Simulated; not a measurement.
# K3Hg: a trial structure relaxed

Where does K3Hg go from the start given, anti-AlF3 type (R-3c, No. 167)?

Method: DFT PBE, scalar-relativistic, plane waves, PAW.

### Step 1. The starting structure

Symmetry: R-3c, No. 167, trigonal system. Conventional cell: a = 8.216 Å, b = 8.216 Å, c = 20.740 Å, α = 90.00°, β = 90.00°, γ = 120.00°. K (site symmetry 2) has 2 Hg at 2.99 Å as nearest neighbours. Hg (site symmetry -3) is surrounded by 6 K at 2.99 Å.

Structure file:

```cif
data_structure
_symmetry_space_group_name_H-M 'P 1'
_symmetry_Int_Tables_number 1
_cell_length_a 8.3841
_cell_length_b 8.3841
_cell_length_c 8.3841
_cell_angle_alpha 58.677
_cell_angle_beta 58.677
_cell_angle_gamma 58.677
_cell_volume 404.13
loop_
_atom_site_label
_atom_site_type_symbol
_atom_site_fract_x
_atom_site_fract_y
_atom_site_fract_z
_atom_site_occupancy
K1 K 0.17750 0.32250 0.75000 1
K2 K 0.75000 0.17750 0.32250 1
K3 K 0.32250 0.75000 0.17750 1
K4 K 0.82250 0.67750 0.25000 1
K5 K 0.25000 0.82250 0.67750 1
K6 K 0.67750 0.25000 0.82250 1
Hg1 Hg 0.50000 0.50000 0.50000 1
Hg2 Hg 0.00000 0.00000 0.00000 1
```

### Step 2. Probe: one point at the start

File input.yaml:

```yaml
crystal:
  lattice:
    - [4.1079544736, 2.371728621, 6.9132101607]
    - [-4.1079544736, 2.371728621, 6.9132101607]
    - [0.0, -4.7434572422, 6.9132101607]
  atoms:
    - { symbol: K, position: [0.1775, 0.3225, 0.75] }
    - { symbol: K, position: [0.75, 0.1775, 0.3225] }
    - { symbol: K, position: [0.3225, 0.75, 0.1775] }
    - { symbol: K, position: [0.8225, 0.6775, 0.25] }
    - { symbol: K, position: [0.25, 0.8225, 0.6775] }
    - { symbol: K, position: [0.6775, 0.25, 0.8225] }
    - { symbol: Hg, position: [0.5, 0.5, 0.5] }
    - { symbol: Hg, position: [0.0, 0.0, 0.0] }
basis:
  ecutwfc: 420
kpoints:
  mp_grid: { grid: [3, 3, 3] }
hamiltonian:
  xc: pbe
scf:
  occupations: { method: gaussian, width: 0.1 }
  lower_state_search: "off"
output:
  forces: true
  stress: true
  eigenvalues: true
```

Run with:

```bash
dft run input.yaml --threads 1 --pin off --max-ram 2560MiB --backend cpu --events-out ev --progress --plain --runs-dir out
```

Standard output (excerpt; [...] marks lines left out):

```text
Warning: RAYON_NUM_THREADS=1 ignored (pool sized by the plan → 1); use --threads N
[...]
Pseudopotentials: kind: paw
Pseudopotential: K, paw, valence charge 9, recommended cutoff 420 eV (normal), K.paw
Pseudopotential: Hg, paw, valence charge 20, recommended cutoff 420 eV (normal), Hg.paw
Functional definition: PBE
[...]
Crystal: 8 atoms, lattice volume = 404.130 Å³
Basis set: ecut = 420 eV, 7913 PW (Γ), exchange–correlation on 120×120×120 points (8 copies of the dense FFT grid, shifted against one another)
Bands: 57, of which v1, the nominal top of the filled ones, is band 47 counted from 1 (46 counted from 0)
Symmetry: 12 space group operations
Space group: R-3c (ITA 167), of the structure as read, at distance tolerance 7.4e-5 Å
[...]
Entropy (-TS):   -0.027402 eV (-3.425 meV/atom)
Fermi energy:    3.890120 eV
[...]
--- Forces (eV/Å), atoms counted from 1 ---
  atom   1  K     -0.44965234    -0.00000000     0.00000000
  atom   2  K      0.22482617    -0.38941035    -0.00000000
  atom   3  K      0.22482617     0.38941035     0.00000000
  atom   4  K      0.44965234    -0.00000000     0.00000000
  atom   5  K     -0.22482617     0.38941035     0.00000000
  atom   6  K     -0.22482617    -0.38941035    -0.00000000
  atom   7  Hg     0.00000000    -0.00000000     0.00000000
  atom   8  Hg     0.00000000     0.00000000     0.00000000
[...]
--- Stress (GPa, compression-positive) ---
        4.209022      -0.000000       0.000000
        0.000000       4.209022      -0.000000
        0.000000      -0.000000       4.340255
  P = ⅓ Tr σ = 4.2528 GPa (42.528 kbar)
--- Band table (eV; the first three rows and the last of 6) ---
[...]
```

Wall time 4.9 s (1 thread of Intel Xeon 6975P-C (Granite Rapids), shared host); peak memory 0.66 GiB.

Read-out: pressure 4.3 GPa, largest force 0.45 eV/Å, gap on this mesh none (metal). Stress or forces are large, so a loose relaxation on a coarse mesh comes first.

(Continued in part 2 of 3.)
